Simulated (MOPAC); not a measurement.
# C2H4O2Se (SMILES O=C[Se]CO) at PM7-HH, part 2 of 2

MOPAC 23.2.5. Earlier steps stand in the parts before.

### Step 3. The doublet cation: a single-point energy at PM7-HH

Input file run.mop:

```
uhf 1scf charge=1 disp pm7-hh aux(precision=6) t=10m threads=1
C2H4O2Se energy

O -1.412733 1 -1.097509 1 1.227636 1
C -1.823628 1 -0.476184 1 0.293887 1
Se -0.755385 1 0.823447 1 -0.663765 1
C 1.013679 1 0.439535 1 0.111408 1
O 1.675744 1 -0.490991 1 -0.679910 1
H -2.837142 1 -0.564097 1 -0.094337 1
H 1.551174 1 1.396489 1 0.176636 1
H 0.887776 1 -0.078742 1 1.083437 1
H 1.922215 1 -0.118610 1 -1.554166 1
```

The run is started by

```
$ mopac run.mop
```

run.out:

```text
MOPAC v23.2.5
PM7-HH CALCULATION RESULTS

 *  PM7        - The PM7 Hamiltonian to be used
 *  UHF        - UNRESTRICTED HARTREE-FOCK CALCULATION
 *
 *
 *
 *                 CHARGE ON SYSTEM = +1
 *
 *
 *
 *  1SCF       - DO 1 SCF AND THEN STOP
 *  THREADS=1  - MULTI-THREADING NOT USED
 *  AUX        - OUTPUT AUXILIARY INFORMATION
 *  DISP       - PRINT DISPERSION AND HYDROGEN BOND ENERGIES
uhf 1scf charge=1 disp pm7-hh aux(precision=6) t=10m threads=1
 C2H4O2Se energy

   ATOM   CHEMICAL          X               Y               Z
  NUMBER   SYMBOL      (ANGSTROMS)     (ANGSTROMS)     (ANGSTROMS)

     1       O         -1.41273300  *  -1.09750900  *   1.22763600  *
     2       C         -1.82362800  *  -0.47618400  *   0.29388700  *
     3      Se         -0.75538500  *   0.82344700  *  -0.66376500  *
     4       C          1.01367900  *   0.43953500  *   0.11140800  *
     5       O          1.67574400  *  -0.49099100  *  -0.67991000  *
     6       H         -2.83714200  *  -0.56409700  *  -0.09433700  *
     7       H          1.55117400  *   1.39648900  *   0.17663600  *
     8       H          0.88777600  *  -0.07874200  *   1.08343700  *
     9       H          1.92221500  *  -0.11861000  *  -1.55416600  *

          CARTESIAN COORDINATES

    NO.       ATOM           X           Y           Z

     1         O         -1.4127     -1.0975      1.2276
     2         C         -1.8236     -0.4762      0.2939
     3        Se         -0.7554      0.8234     -0.6638
     4         C          1.0137      0.4395      0.1114
     5         O          1.6757     -0.4910     -0.6799
     6         H         -2.8371     -0.5641     -0.0943
     7         H          1.5512      1.3965      0.1766
     8         H          0.8878     -0.0787      1.0834
     9         H          1.9222     -0.1186     -1.5542

           Empirical Formula: C2 H4 O2 Se  =     9 atoms

      MOLECULAR POINT GROUP   :   C1

          UHF CALCULATION, NO. OF ALPHA ELECTRONS =   15
                           NO. OF BETA  ELECTRONS =   14

 -------------------------------------------------------------------------------
 uhf 1scf charge=1 disp pm7-hh aux(precision=6) t=10m threads=1
 C2H4O2Se energy

     1SCF WAS SPECIFIED, SO BFGS WAS NOT USED
     SCF FIELD WAS ACHIEVED

                              PM7-HH CALCULATION

          FINAL HEAT OF FORMATION =        124.63373 KCAL/MOL =     521.46753 KJ/MOL

          TOTAL ENERGY            =     -23990.73699 KCAL/MOL = ELECTRONIC ENERGY + CORE-CORE REPULSION
          ENERGY OF ATOMS         =      24114.23228 KCAL/MOL
                              SUM =        123.49530 KCAL/MOL
          DISPERSION ENERGY       =         -0.37383 KCAL/MOL
          H - H CORRECTION ENERGY =          1.51226 KCAL/MOL
                              SUM =        124.63373 KCAL/MOL = FINAL HEAT OF FORMATION

          TOTAL ENERGY            =      -1040.33682 EV
          ELECTRONIC ENERGY       =      -3055.06835 EV
          CORE-CORE REPULSION     =       2014.73153 EV
          COSMO AREA              =        120.34 SQUARE ANGSTROMS
          COSMO VOLUME            =        108.56 CUBIC ANGSTROMS

          IONIZATION POTENTIAL    =         14.056982 EV
          ALPHA SOMO LUMO (EV)    =        -14.057 -5.572
          BETA  SOMO LUMO (EV)    =        -14.167 -8.446
          NO. OF ALPHA ELECTRONS  =         15
          NO. OF BETA  ELECTRONS  =         14
          MOLECULAR WEIGHT        =        139.0124         POINT GROUP:  C1

          MOLECULAR DIMENSIONS (Angstroms)

            Atom       Atom       Distance
            H     9    H     6     4.99810
           Se     3    O     1     2.42449
            H     6    H     7     2.20946

          SCF CALCULATIONS        =          1

          WALL-CLOCK TIME         =      0.016 SECONDS
          COMPUTATION TIME        =      0.009 SECONDS

   ATOM   CHEMICAL          X               Y               Z
  NUMBER   SYMBOL      (ANGSTROMS)     (ANGSTROMS)     (ANGSTROMS)

     1       O         -1.41273300  *  -1.09750900  *   1.22763600  *
     2       C         -1.82362800  *  -0.47618400  *   0.29388700  *
     3      Se         -0.75538500  *   0.82344700  *  -0.66376500  *
     4       C          1.01367900  *   0.43953500  *   0.11140800  *
     5       O          1.67574400  *  -0.49099100  *  -0.67991000  *
     6       H         -2.83714200  *  -0.56409700  *  -0.09433700  *
     7       H          1.55117400  *   1.39648900  *   0.17663600  *
     8       H          0.88777600  *  -0.07874200  *   1.08343700  *
     9       H          1.92221500  *  -0.11861000  *  -1.55416600  *

                             CARTESIAN COORDINATES

   1    O       -1.412733000    -1.097509000     1.227636000
   2    C       -1.823628000    -0.476184000     0.293887000
   3   Se       -0.755385000     0.823447000    -0.663765000
   4    C        1.013679000     0.439535000     0.111408000
   5    O        1.675744000    -0.490991000    -0.679910000
   6    H       -2.837142000    -0.564097000    -0.094337000
   7    H        1.551174000     1.396489000     0.176636000
   8    H        0.887776000    -0.078742000     1.083437000
   9    H        1.922215000    -0.118610000    -1.554166000

           Empirical Formula: C2 H4 O2 Se  =     9 atoms

      MOLECULAR POINT GROUP   :   C1

          ALPHA EIGENVALUES
 -36.98698 -34.75646 -31.09129 -28.09446 -26.08927 -22.52046 -21.17680 -20.13352
 -19.62497 -19.24334 -18.85474 -16.98715 -14.61086 -14.24149 -14.05698  -5.57229
  -5.16476  -4.76023  -2.24924  -0.46852   0.00253   0.27484   0.64471   1.31944

           BETA EIGENVALUES
 -36.70864 -34.59902 -29.62921 -27.93350 -25.10637 -22.48406 -21.04135 -20.04557
 -19.38711 -19.17078 -18.62971 -16.91881 -14.54925 -14.16709  -8.44611  -5.45801
  -5.10309  -4.56455  -2.17097  -0.41289  -0.00720   0.27501   0.64642   1.32030

              NET ATOMIC CHARGES AND DIPOLE CONTRIBUTIONS

  ATOM NO.   TYPE          CHARGE      No. of ELECS.   s-Pop       p-Pop
    1          O          -0.213194        6.2132     1.88087     4.33232
    2          C           0.096461        3.9035     1.20428     2.69926
    3         Se           0.868129        5.1319     1.95032     3.18155
    4          C          -0.183130        4.1831     1.12534     3.05779
    5          O          -0.431326        6.4313     1.85055     4.58077
    6          H           0.169592        0.8304     0.83041
    7          H           0.167976        0.8320     0.83202
    8          H           0.202668        0.7973     0.79733
    9          H           0.322825        0.6772     0.67718
 DIPOLE           X         Y         Z       TOTAL
 POINT-CHG.    -1.928     3.999    -2.514     5.102
 HYBRID         0.455    -0.761     0.451     0.994
 SUM           -1.472     3.238    -2.063     4.112

          ATOMIC ORBITAL ELECTRON POPULATIONS

     Atom    s        px        py        pz
    1  O   1.88087   1.71797   1.36732   1.24703
    2  C   1.20428   1.01375   0.83271   0.85279
    3 Se   1.95032   1.02246   1.04283   1.11625
    4  C   1.12534   0.95707   1.04960   1.05112
    5  O   1.85055   1.76091   1.41850   1.40137
    6  H   0.83041
    7  H   0.83202
    8  H   0.79733
    9  H   0.67718

                    (SZ)    =    0.500000
                    (S**2)  =    0.754486

          ATOMIC ORBITAL SPIN POPULATIONS

    Atom   Total    s     px     py     pz
         Atomic
    1  O  0.0858  0.002  0.013  0.039  0.032
    2  C -0.0590 -0.002 -0.008 -0.028 -0.022
    3 Se  0.9593  0.009  0.049  0.449  0.452
    4  C -0.0194 -0.001 -0.011 -0.003 -0.005
    5  O  0.0322  0.000  0.018  0.013  0.001
    6  H  0.0004  0.000
    7  H  0.0029  0.003
    8  H  0.0007  0.001
    9  H -0.0029 -0.003

 *                    *
 * JOB ENDED NORMALLY *
 *                    *

 TOTAL JOB TIME:             0.02 SECONDS

 == MOPAC DONE ==
```

Run time: 0.04 s. Hardware: 1 thread of Intel Xeon Platinum 8488C (Sapphire Rapids), shared host.

### Step 4. Results

The summary covers parts 1 to 2.

At PM7-HH:

```
                                          quantity           value
                  run 2, PM7-HH: heat of formation  -72.8 kcal/mol
         run 2, PM7-HH: lowest harmonic wavenumber         59 cm⁻¹
        run 2, PM7-HH: highest harmonic wavenumber       2807 cm⁻¹
                  run 2, PM7-HH: zero-point energy    142.8 kJ/mol
                      doublet cation: total energy    -38.23167 Eh
        doublet cation: HOMO energy (over α and β)       -14.06 eV
        doublet cation: LUMO energy (over α and β)        -8.45 eV
                 doublet cation: dispersion energy    -1.56 kJ/mol
                 doublet cation: heat of formation  124.6 kcal/mol
                              doublet cation: ⟨S²⟩           0.754
vertical ionisation energy (to the doublet cation)        8.561 eV
```

In words: Removing an electron at fixed nuclei costs 8.56 eV (197 kcal/mol). All 21 modes (run 2, PM7-HH) are real, so the shape is a minimum at this level.
